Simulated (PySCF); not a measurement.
# PrF2 (+2): ligand-field states

Aim: compute the ligand-field states of PrF2 (+2).

Programs: PySCF 2.14.0, with routines of our own; each step states its level. All values are computed. Atoms count from 0.

## 1. The starting structure

3 atoms, charge 2, states of the metal's open shell are computed; geometry from: model geometry, bond lengths from ionic radii.

## 2. Ligand-field states: state-averaged CASSCF

What the job is given:

```
{"job": {"kind": "lf", "basis": {"metal": "x2c-TZVPall", "ligand": "x2c-SVPall"}, "nevpt": true}, "charge": 2, "metal": "Pr", "open_shell": "f1"}
Pr     0.000000     0.000000     0.000000
F      0.000000     0.000000     1.910000
F      0.000000     0.000000    -1.910000
```

Method: state-averaged CASSCF of the metal f shell, SC-NEVPT2 on the averaged canonical orbitals, state-interaction spin-orbit coupling.

Launch:

```console
> OMP_NUM_THREADS=1 python lf_run.py task.json out
```

The driver reads the jobs from task.json and runs them one after another.

The program printed:

```text
basis functions 132, electrons 75, active (1e, 7o)
stage 1: DIIS on the effective Fock matrix, level shift 0.30
cycle   1  E = -9430.4737912357  dE = -9.430e+03  max|g| = 2.223e+00
cycle   2  E = -9431.0790065704  dE = -6.052e-01  max|g| = 1.423e+00
cycle   3  E = -9431.2782154368  dE = -1.992e-01  max|g| = 6.769e-01
cycle   4  E = -9431.5533891601  dE = -2.752e-01  max|g| = 3.075e-01
cycle   5  E = -9431.4488191176  dE =  1.046e-01  max|g| = 9.120e-01
cycle   6  E = -9428.6368319233  dE =  2.812e+00  max|g| = 3.815e+00
cycle   7  E = -9424.3541761439  dE =  4.283e+00  max|g| = 5.036e+00
cycle   8  E = -9421.7771542733  dE =  2.577e+00  max|g| = 4.571e+00
cycle   9  E = -9420.6186455675  dE =  1.159e+00  max|g| = 3.531e+00
cycle  10  E = -9419.9122345393  dE =  7.064e-01  max|g| = 3.354e+00
cycle  11  E = -9420.3299798653  dE = -4.177e-01  max|g| = 3.366e+00
cycle  12  E = -9420.6499245462  dE = -3.199e-01  max|g| = 3.292e+00
cycle  13  E = -9421.1382983632  dE = -4.884e-01  max|g| = 3.225e+00
cycle  14  E = -9421.0404008455  dE =  9.790e-02  max|g| = 3.244e+00
cycle  15  E = -9421.6498254056  dE = -6.094e-01  max|g| = 4.457e+00
stage 2: quasi-Newton rotations from the point of smallest gradient
cycle  17  E = -9431.6057106894  dE = -5.232e-02  max|g| = 3.849e-01
cycle  18  E = -9431.6679103459  dE = -6.220e-02  max|g| = 9.538e-02
cycle  19  E = -9431.6732920343  dE = -5.382e-03  max|g| = 2.040e-02
cycle  20  E = -9431.6735947606  dE = -3.027e-04  max|g| = 7.547e-03
cycle  21  E = -9431.6736261161  dE = -3.136e-05  max|g| = 3.151e-03
cycle  22  E = -9431.6736348307  dE = -8.715e-06  max|g| = 9.690e-04
cycle  23  E = -9431.6736357790  dE = -9.484e-07  max|g| = 3.819e-04
cycle  24  E = -9431.6736358907  dE = -1.117e-07  max|g| = 4.441e-05
cycle  25  E = -9431.6736358931  dE = -2.417e-09  max|g| = 1.188e-05
cycle  26  E = -9431.6736358933  dE = -1.219e-10  max|g| = 1.426e-06
converged average energy = -9431.6736358933

 mult deg   label        CASSCF/cm-1   NEVPT2/cm-1
   2   2   2Phiu               0.0           0.0
   2   2   2Deltau           567.9         690.1
   2   2   2Piu             4760.2        5666.6
   2   1   2Sigmau+        12574.8       16635.2

spin-orbit levels / cm-1
      0.00  x2  2Phiu 0.90 2Deltau 0.10
   1194.04  x2  2Deltau 0.96 2Piu 0.04
   2957.78  x2  2Phiu 1.00
   3562.69  x2  2Deltau 0.90 2Phiu 0.10
   6675.92  x2  2Piu 0.98
   8049.95  x2  2Piu 0.96 2Deltau 0.04
  18491.88  x2  2Sigmau+ 0.98
```

It took 16 s on 1 thread of Arm Neoverse V1, shared host; peak memory 0.33 GiB.

Key values:

```
             quantity     value
spin-orbit constant ζ  872 cm⁻¹
```

Powder susceptibility:

```
T (K)  χT (cm³ K/mol)  μ(eff)
    2           0.551    2.10
    5           0.552    2.10
   10           0.553    2.10
   20           0.556    2.11
   30           0.559    2.12
   50           0.565    2.13
   75           0.573    2.14
  100           0.580    2.15
  150           0.595    2.18
  200           0.610    2.21
  250           0.624    2.23
  300           0.638    2.26
```

## 3. Ligand-field states: state-averaged CASSCF (bond angle at 170°)

What the job is given:

```
{"job": {"kind": "lf", "basis": {"metal": "x2c-TZVPall", "ligand": "x2c-SVPall"}, "nevpt": true, "reuse": true}, "charge": 2, "metal": "Pr", "open_shell": "f1"}
Pr     0.000000     0.000000     0.000000
F      0.166467     0.000000     1.902732
F      0.166467     0.000000    -1.902732
```

Level: state-averaged CASSCF of the metal f shell, SC-NEVPT2 on the averaged canonical orbitals, state-interaction spin-orbit coupling.

The program printed:

```text
basis functions 132, electrons 75, active (1e, 7o)
start from the orbitals of the previous structure
stage 1: DIIS on the effective Fock matrix, level shift 0.30
cycle   1  E = -9430.3836928116  dE = -9.430e+03  max|g| = 3.972e+01
cycle   2  E = -9431.5492670087  dE = -1.166e+00  max|g| = 3.701e-01
cycle   3  E = -9426.8372706610  dE =  4.712e+00  max|g| = 4.583e+00
cycle   4  E = -9428.1301071132  dE = -1.293e+00  max|g| = 4.056e+00
cycle   5  E = -9415.4142325818  dE =  1.272e+01  max|g| = 9.238e+00
cycle   6  E = -9402.2190822112  dE =  1.320e+01  max|g| = 1.175e+01
cycle   7  E = -9394.1698877680  dE =  8.049e+00  max|g| = 1.103e+01
cycle   8  E = -9391.4260872997  dE =  2.744e+00  max|g| = 1.119e+01
cycle   9  E = -9392.0665030354  dE = -6.404e-01  max|g| = 1.069e+01
cycle  10  E = -9395.0179471941  dE = -2.951e+00  max|g| = 1.042e+01
cycle  11  E = -9397.0881549714  dE = -2.070e+00  max|g| = 1.084e+01
cycle  12  E = -9398.7234669412  dE = -1.635e+00  max|g| = 1.110e+01
cycle  13  E = -9422.0833092566  dE = -2.336e+01  max|g| = 6.821e+00
cycle  14  E = -9428.6583445025  dE = -6.575e+00  max|g| = 2.996e+00
cycle  15  E = -9430.6971570879  dE = -2.039e+00  max|g| = 8.746e-01
stage 2: quasi-Newton rotations from the point of smallest gradient
cycle  17  E = -9431.6625880709  dE = -1.133e-01  max|g| = 1.231e-01
cycle  18  E = -9431.6716265386  dE = -9.038e-03  max|g| = 5.773e-02
cycle  19  E = -9431.6742990649  dE = -2.673e-03  max|g| = 1.368e-02
cycle  20  E = -9431.6745401524  dE = -2.411e-04  max|g| = 7.750e-03
cycle  21  E = -9431.6746087835  dE = -6.863e-05  max|g| = 3.036e-03
cycle  22  E = -9431.6746257391  dE = -1.696e-05  max|g| = 1.433e-03
cycle  23  E = -9431.6746279763  dE = -2.237e-06  max|g| = 5.094e-04
cycle  24  E = -9431.6746283213  dE = -3.450e-07  max|g| = 2.169e-04
cycle  25  E = -9431.6746283620  dE = -4.070e-08  max|g| = 6.831e-05
cycle  26  E = -9431.6746283731  dE = -1.104e-08  max|g| = 3.207e-05
cycle  27  E = -9431.6746283756  dE = -2.581e-09  max|g| = 1.091e-05
cycle  28  E = -9431.6746283758  dE = -1.546e-10  max|g| = 3.069e-06
converged average energy = -9431.6746283758

 mult deg   label        CASSCF/cm-1   NEVPT2/cm-1
   2   1   2B2                 0.0           0.0
   2   1   2A1                 0.0           0.0
   2   2   2F                606.4         734.8
   2   1   2B2              4659.3        5553.1
   2   1   2A1              4755.8        5670.3
   2   1   2B1             12078.7       15985.9

spin-orbit levels / cm-1
      0.00  x2  2B2 0.45 2A1 0.45 2F 0.10
   1230.24  x2  2F 0.96
   2955.34  x2  2B2 0.50 2A1 0.50
   3600.64  x2  2F 0.90 2A1 0.05 2B2 0.05
   6604.10  x2  2B2 0.53 2A1 0.45
   7998.94  x2  2A1 0.52 2B2 0.44 2F 0.04
  17850.14  x2  2B1 0.98
```

It took 10 s on 1 thread of Arm Neoverse V1, shared host; peak memory 0.34 GiB.

Warnings kept with the result: spin Hamiltonian not valid, low-lying orbital states.

Key values:

```
             quantity     value
spin-orbit constant ζ  873 cm⁻¹
```

Powder susceptibility:

```
T (K)  χT (cm³ K/mol)  μ(eff)
    2           0.550    2.10
   20           0.555    2.11
  100           0.578    2.15
  300           0.636    2.25
```

## 4. Ligand-field states: state-averaged CASSCF (bond angle at 160°)

What the job is given:

```
{"job": {"kind": "lf", "basis": {"metal": "x2c-TZVPall", "ligand": "x2c-SVPall"}, "nevpt": true, "reuse": true}, "charge": 2, "metal": "Pr", "open_shell": "f1"}
Pr     0.000000     0.000000     0.000000
F      0.331668     0.000000     1.880983
F      0.331668     0.000000    -1.880983
```

Method: state-averaged CASSCF of the metal f shell, SC-NEVPT2 on the averaged canonical orbitals, state-interaction spin-orbit coupling.

The program printed:

```text
basis functions 132, electrons 75, active (1e, 7o)
start from the orbitals of the previous structure
stage 1: DIIS on the effective Fock matrix, level shift 0.30
cycle   1  E = -9430.3952460282  dE = -9.430e+03  max|g| = 4.415e+01
cycle   2  E = -9431.5544413590  dE = -1.159e+00  max|g| = 3.489e-01
cycle   3  E = -9428.8760963963  dE =  2.678e+00  max|g| = 3.297e+00
cycle   4  E = -9429.9870060725  dE = -1.111e+00  max|g| = 2.688e+00
cycle   5  E = -9424.0756760702  dE =  5.911e+00  max|g| = 6.207e+00
cycle   6  E = -9414.1925845574  dE =  9.883e+00  max|g| = 9.387e+00
cycle   7  E = -9403.4771308795  dE =  1.072e+01  max|g| = 1.099e+01
cycle   8  E = -9396.0425914607  dE =  7.435e+00  max|g| = 1.113e+01
cycle   9  E = -9391.8095811021  dE =  4.233e+00  max|g| = 1.043e+01
cycle  10  E = -9391.1641082215  dE =  6.455e-01  max|g| = 1.102e+01
cycle  11  E = -9391.5509816431  dE = -3.869e-01  max|g| = 1.084e+01
cycle  12  E = -9392.4720442469  dE = -9.211e-01  max|g| = 1.052e+01
cycle  13  E = -9403.8291906303  dE = -1.136e+01  max|g| = 1.182e+01
cycle  14  E = -9408.4146753641  dE = -4.585e+00  max|g| = 1.105e+01
cycle  15  E = -9427.2414200380  dE = -1.883e+01  max|g| = 3.178e+00
stage 2: quasi-Newton rotations from the point of smallest gradient
cycle  17  E = -9431.6628234796  dE = -1.084e-01  max|g| = 1.192e-01
cycle  18  E = -9431.6733943803  dE = -1.057e-02  max|g| = 7.034e-02
cycle  19  E = -9431.6770804374  dE = -3.686e-03  max|g| = 1.375e-02
cycle  20  E = -9431.6773295557  dE = -2.491e-04  max|g| = 7.100e-03
cycle  21  E = -9431.6774010037  dE = -7.145e-05  max|g| = 3.575e-03
cycle  22  E = -9431.6774167083  dE = -1.570e-05  max|g| = 1.145e-03
cycle  23  E = -9431.6774187545  dE = -2.046e-06  max|g| = 2.999e-04
cycle  24  E = -9431.6774189562  dE = -2.018e-07  max|g| = 1.121e-04
cycle  25  E = -9431.6774189797  dE = -2.346e-08  max|g| = 4.741e-05
cycle  26  E = -9431.6774189844  dE = -4.682e-09  max|g| = 1.852e-05
cycle  27  E = -9431.6774189853  dE = -9.732e-10  max|g| = 5.542e-06
converged average energy = -9431.6774189853

 mult deg   label        CASSCF/cm-1   NEVPT2/cm-1
   2   1   2B2                 0.0           0.0
   2   1   2A1                 0.1           0.1
   2   2   2F                717.7         865.9
   2   1   2B2              4368.9        5230.6
   2   1   2A1              4753.1        5698.0
   2   1   2B1             10751.5       14240.9

spin-orbit levels / cm-1
      0.00  x2  2B2 0.45 2A1 0.45 2F 0.09
   1336.20  x2  2F 0.95
   2948.14  x2  2B2 0.50 2A1 0.50
   3712.27  x2  2F 0.91 2A1 0.05 2B2 0.05
   6377.36  x2  2B2 0.63 2A1 0.34
   7889.23  x2  2A1 0.62 2B2 0.33 2F 0.04
  16131.27  x2  2B1 0.97
```

It took 9.7 s on 1 thread of Arm Neoverse V1, shared host; peak memory 0.34 GiB.

Warnings kept with the result: spin Hamiltonian not valid, low-lying orbital states.

Key values:

```
             quantity     value
spin-orbit constant ζ  874 cm⁻¹
```

Powder susceptibility:

```
T (K)  χT (cm³ K/mol)  μ(eff)
    2           0.546    2.09
   20           0.551    2.10
  100           0.574    2.14
  300           0.629    2.24
```

(Continued in part 2 of 2.)
